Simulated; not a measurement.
# CH5FGeSe: vertical energies of changing the electron count from a Python script

What does it cost to change the electron count of CH5FGeSe? The task is vertical energies of changing the electron count, for CH5FGeSe. SMILES: [CH3][GeH]([F])[SeH].

All numbers are computed with an electronic-structure code through its Python package. Level of theory: PBE0+D3(BJ)/def2-SVP.

## (1) The system

Bond lengths: C1–Ge2 1.897 Å, Ge2–F3 1.726 Å, Ge2–Se4 2.294 Å, C1–H5 1.154 Å, C1–H6 1.165 Å, C1–H7 1.100 Å, Ge2–H8 1.540 Å, Se4–H9 1.545 Å. Angles: C1–Ge2–F3 108.4°, C1–Ge2–Se4 111.4°, C1–Ge2–H8 108.5°, F3–Ge2–Se4 108.1°, F3–Ge2–H8 108.6°, Se4–Ge2–H8 111.8°, Ge2–C1–H5 110.8°, Ge2–C1–H6 110.8°, Ge2–C1–H7 113.4°, H5–C1–H6 104.7°, H5–C1–H7 109.0°, H6–C1–H7 107.7°, Ge2–Se4–H9 94.1°.

The script holds or builds the structure itself.

## (2) The script

File ch5fgese.py:

```python
import dft as az


def energy_of(molecule, charge=0, unpaired=0):
    calc = molecule.calculation().basis(gaussian="def2-SVP").functional("pbe0", dispersion="d3bj")
    if charge:
        calc = calc.charge(charge)
    if unpaired:
        calc = calc.spin("collinear", total=unpaired)
    return calc.run(threads=1, backend="cpu").report["free_energy_ev"]

GEOMETRY = """
C     0.04950    0.55250   -1.06510
Ge    0.37190   -0.72530    0.29970
F     1.81780   -0.28100    1.13190
Se   -1.34220   -0.77250    1.82400
H    -0.92930    0.31260   -1.62770
H    -0.12430    1.61070   -0.60900
H     0.87100    0.63190   -1.79300
H     0.58700   -2.09990   -0.36000
H    -1.21290    0.72480    2.18210
"""


def main() -> None:
    system = az.Crystal.molecule()
    for line in GEOMETRY.strip().splitlines():
        symbol, *xyz = line.split()
        system = system.atom(symbol, [float(v) for v in xyz])

    parent = energy_of(system, 0, 0)
    cation = energy_of(system, 1, 1)
    print(f"E(N)   = {parent:.5f} eV")
    print(f"E(N-1) = {cation:.5f} eV  (1 unpaired)")
    print(f"vertical ionisation energy {cation - parent:.3f} eV")


if __name__ == "__main__":
    main()
```

## (3) The run

The run is started by

```bash
python ch5fgese.py
```

Standard output:

```text
E(N)   = -125668.37694 eV
E(N-1) = -125658.88960 eV  (1 unpaired)
vertical ionisation energy 9.487 eV
```

Run time: 16 s. Hardware: 1 thread of Arm Neoverse V2, shared host; peak memory 0.49 GiB.

## (4) Run by run

The 2 runs, in the order started:

| run | system | unpaired or total moment | energy (eV) | <S²> | SCF cycles | CPU time (s) |
| --- | --- | --- | --- | --- | --- | --- |
| 1 | CH5FGeSe | not set | -125668.3769 | 0.00 | 17 | 4.6 |
| 2 | CH5FGeSe, charge +1 | 1 | -125658.8896 | 0.75 | 28 | 11 |

Totals carry meaning only in balanced differences at one level of theory.

## (5) Outcome

| quantity | value |
| --- | --- |
| vertical ionisation energy | 9.487 eV |
| runs compared | 2 |

In words: The ionisation energy is a difference of two total energies at the neutral geometry. At this unrelaxed geometry removing an electron costs 9.49 eV. The geometry is a force-field or estimated start, not a minimum of this method, and the basis set is short of its limit. All parts are taken at fixed geometry, without zero-point energy. At an unrelaxed start these energies can be a whole eV from those at the minimum, and a small affinity can change sign.
